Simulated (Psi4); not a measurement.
# r2SCAN/def2-TZVPP (core potential) run of PbTe (SMILES [Te][Pb])

Aim: the vertical ionisation energy of PbTe at r2SCAN/def2-TZVPP (core potential), from 2 runs. 

Program for the calculation: Psi4 1.11.

3 further runs of the same task are left out: 3 that didn't finish.

### 1 The system as given

PbTe has 2 atoms, charge 0, and is taken as a singlet. SMILES: `[Te][Pb]`. The shape is that of a PBE0-D4/def2-TZVP optimisation.

Bond lengths: Te1–Pb2 2.590 Å.

### 2 Energy and gradient at r2SCAN/def2-TZVPP (core potential)

Input file pbte.py:

```python
import psi4

psi4.set_memory(2200000000)
psi4.set_num_threads(1)
psi4.set_output_file('psi4.out', False)

m = psi4.geometry("""
Te     0.000000     0.000000    -0.008980
Pb     0.000000     0.000000     2.580890
symmetry c1
""")

options = {'basis': 'def2-TZVPP', 'reference': 'rks', 'puream': True, 'e_convergence': 1e-09, 'd_convergence': 1e-08, 'scf_type': 'pk', 'dft_radial_points': 99, 'dft_spherical_points': 590}
psi4.set_options(options)

energy_value, wavefunction = psi4.gradient('R2SCAN', molecule=m, return_wfn=True)
print('gradient / Eh bohr^-1')
print(energy_value.np.round(6))
print(f'energy = {wavefunction.energy():.10f} Eh')
for k, v in sorted(psi4.core.scalar_variables().items()):
    print(f'{k:45s} {v:18.10f}')
```

Run with:

```sh
$ python pbte.py
```

psi4.out:

```text
[...]
    !!!  WARNING: ECP capability is in beta. Please check occupations closely.  !!!
[...]
  Running in c1 symmetry.
[...]
  Nuclear repulsion =  107.884012415202307
[...]
  Multiplicity = 1
[...]
  Nalpha       = 23
  Nbeta        = 23
[...]
    Number of basis functions: 100
[...]
 WARNING: Atomic UHF is not converging! Try casting from a smaller basis or call Rob at CCMST.
   -------------------------
[...]
   @RKS iter   1:  -460.25989001139521   -2.10996e+00   1.31685e-02 ADIIS/DIIS
[...]
   @RKS iter  15:  -461.15636174762716   -1.70530e-13   5.22900e-09 DIIS
[...]
    Orbital Energies [Eh]
    ---------------------
    Doubly Occupied:
       1A     -6.177537     2A     -5.459134     3A     -4.305076
       4A     -4.304644     5A     -4.304644     6A     -3.302139
       7A     -3.302139     8A     -3.293907     9A     -1.506188
      10A     -1.504666    11A     -1.504666    12A     -1.503877
      13A     -1.503876    14A     -0.823432    15A     -0.823431
      16A     -0.821130    17A     -0.816850    18A     -0.816850
      19A     -0.571791    20A     -0.446691    21A     -0.226323
      22A     -0.213101    23A     -0.213101
[...]
  @RKS Final Energy:  -461.15636174762716
   => Energetics <=
    Nuclear Repulsion Energy =            107.8840124152023066
    One-Electron Energy =               -1019.3900056473070208
    Two-Electron Energy =                 487.3772269471568279
    DFT Exchange-Correlation Energy =     -37.0275954626792512
    Empirical Dispersion Energy =           0.0000000000000000
    VV10 Nonlocal Energy =                  0.0000000000000000
    Total Energy =                       -461.1563617476271588
[...]
 Multipole Moments:
 ------------------------------------------------------------------------------------
     Multipole            Electronic (a.u.)      Nuclear  (a.u.)        Total (a.u.)
 ------------------------------------------------------------------------------------
 L = 1.  Multiply by 2.5417464519 to convert [e a0] to [Debye]
 Dipole X            :         -0.0000000            0.0000000           -0.0000000
 Dipole Y            :         -0.0000000            0.0000000           -0.0000000
 Dipole Z            :         32.1662249          -30.9032290            1.2629959
 Magnitude           :                                                    1.2629959
[...]
  -Total Gradient:
     Atom            X                  Y                   Z
    ------   -----------------  -----------------  -----------------
       1       -0.000000000004    -0.000000000003     0.003095695274
       2        0.000000000001     0.000000000003    -0.003126589006
[...]
```

On the terminal:

```text
gradient / Eh bohr^-1
[[-0.       -0.        0.003096]
 [ 0.        0.       -0.003127]]
energy = -461.1563617476 Eh
CURRENT ENERGY                                   -461.1563617476
CURRENT REFERENCE ENERGY                         -461.1563617476
DD SOLVATION ENERGY                                 0.0000000000
DFT FUNCTIONAL TOTAL ENERGY                      -461.1563617476
DFT TOTAL ENERGY                                 -461.1563617476
DFT VV10 ENERGY                                     0.0000000000
DFT XC ENERGY                                     -37.0275954627
GRID ELECTRONS ALPHA                               23.0000000304
GRID ELECTRONS BETA                                23.0000000304
GRID ELECTRONS TOTAL                               46.0000000609
NUCLEAR REPULSION ENERGY                          107.8840124152
ONE-ELECTRON ENERGY                             -1019.3900056473
PCM POLARIZATION ENERGY                             0.0000000000
PE ENERGY                                           0.0000000000
SCF ITERATION ENERGY                             -461.1563617476
SCF ITERATIONS                                     15.0000000000
SCF TOTAL ENERGY                                 -461.1563617476
TWO-ELECTRON ENERGY                               487.3772269472
XC GRID RADIAL POINTS                              99.0000000000
XC GRID SPHERICAL POINTS                          590.0000000000
XC GRID TOTAL POINTS                           106683.0000000000
```

Run time: 33 s. Hardware: 1 thread of AMD EPYC 7R43 (Zen 3), shared host; peak memory 1 GiB.

### 3 The doublet cation: a single-point energy at U-r2SCAN/def2-TZVPP (core potential)

Input file job.dat:

```
memory 2200 mb

molecule geom {
  1 2
  Te
  Pb 1 2.58987
  symmetry c1
  no_reorient
  no_com
}

set globals {
  basis def2-TZVPP
  reference uks
  puream true
  e_convergence 1e-09
  d_convergence 1e-08
  scf_type pk
  dft_radial_points 99
  dft_spherical_points 590
  maxiter 100
}

energy_value, wavefunction = energy('r2scan', return_wfn=True)
oeprop(wavefunction, 'QUADRUPOLE', 'MULLIKEN_CHARGES', 'DIPOLE', title='R2SCAN')
```

Run with:

```sh
$ psi4 -i job.dat -o job.out -n 1
```

job.out (excerpt; [...] marks lines left out):

```text
[...]
    !!!  WARNING: ECP capability is in beta. Please check occupations closely.  !!!
[...]
  Running in c1 symmetry.
[...]
  Nuclear repulsion =  107.884012415202307
[...]
  Multiplicity = 2
[...]
  Nalpha       = 23
  Nbeta        = 22
[...]
    Number of basis functions: 100
[...]
 WARNING: Atomic UHF is not converging! Try casting from a smaller basis or call Rob at CCMST.
   -------------------------
[...]
   @UKS iter   1:  -460.22340422218105   -2.07347e+00   1.14399e-02 DIIS/ADIIS
[...]
   @UKS iter  58:  -460.85078457234204   -6.59384e-12   3.90361e-09 DIIS
[...]
   @S^2 Observed:                7.591798158E-01
[...]
  @UKS Final Energy:  -460.85078457234204
   => Energetics <=
    Nuclear Repulsion Energy =            107.8840124152023066
    One-Electron Energy =               -1008.7311555396116773
    Two-Electron Energy =                 476.8198018557127966
    DFT Exchange-Correlation Energy =     -36.8234433036454618
    Empirical Dispersion Energy =           0.0000000000000000
    VV10 Nonlocal Energy =                  0.0000000000000000
    Total Energy =                       -460.8507845723420360
[...]
 Multipole Moments:
 ------------------------------------------------------------------------------------
     Multipole            Electronic (a.u.)      Nuclear  (a.u.)        Total (a.u.)
 ------------------------------------------------------------------------------------
 L = 1.  Multiply by 2.5417464519 to convert [e a0] to [Debye]
 Dipole X            :         -0.0000000            0.0000000           -0.0000000
 Dipole Y            :          0.0000000            0.0000000            0.0000000
 Dipole Z            :         31.4459462          -30.9032290            0.5427172
 Magnitude           :                                                    0.5427172
 L = 2.  Multiply by 1.3450342976 to convert [e a0^2] to [Debye ang]
 Quadrupole XX       :        -33.3463842            0.0000000          -33.3463842
 Quadrupole XY       :         -0.8051547            0.0000000           -0.8051547
[...]
  Mulliken Charges: (a.u.)
   Center  Symbol    Alpha    Beta     Spin     Total
       1    TE    12.40342 11.42450  0.97892  0.17208
       2    PB    10.59658 10.57550  0.02108  0.82792
   Total alpha = 23.00000, Total beta = 22.00000, Total charge =  1.00000
    Psi4 run time: 0:01:29.72
```

It took 91 s on 1 thread of AMD EPYC 7R43 (Zen 3), shared host; peak memory 1 GiB.

### 4 What came out

At r2SCAN/def2-TZVPP (core potential):

```
                                          quantity          value
                        singlet PbTe: total energy  -461.15636 Eh
                       singlet PbTe: dipole moment         3.21 D
                         singlet PbTe: HOMO energy       -5.80 eV
                         singlet PbTe: LUMO energy       -3.08 eV
                       singlet PbTe: HOMO–LUMO gap        2.72 eV
            singlet PbTe: largest force on an atom     0.161 eV/Å
                      doublet cation: total energy  -460.85078 Eh
doublet cation: HOMO energy (highest over α and β)      -11.43 eV
 doublet cation: LUMO energy (lowest over α and β)      -10.81 eV
                              doublet cation: ⟨S²⟩          0.759
vertical ionisation energy (to the doublet cation)       8.315 eV
```

What this shows: Removing an electron at fixed nuclei costs 8.32 eV (802 kJ/mol). −ε(HOMO) before ionisation, 5.80 eV, is 2.52 eV below this ionisation energy.
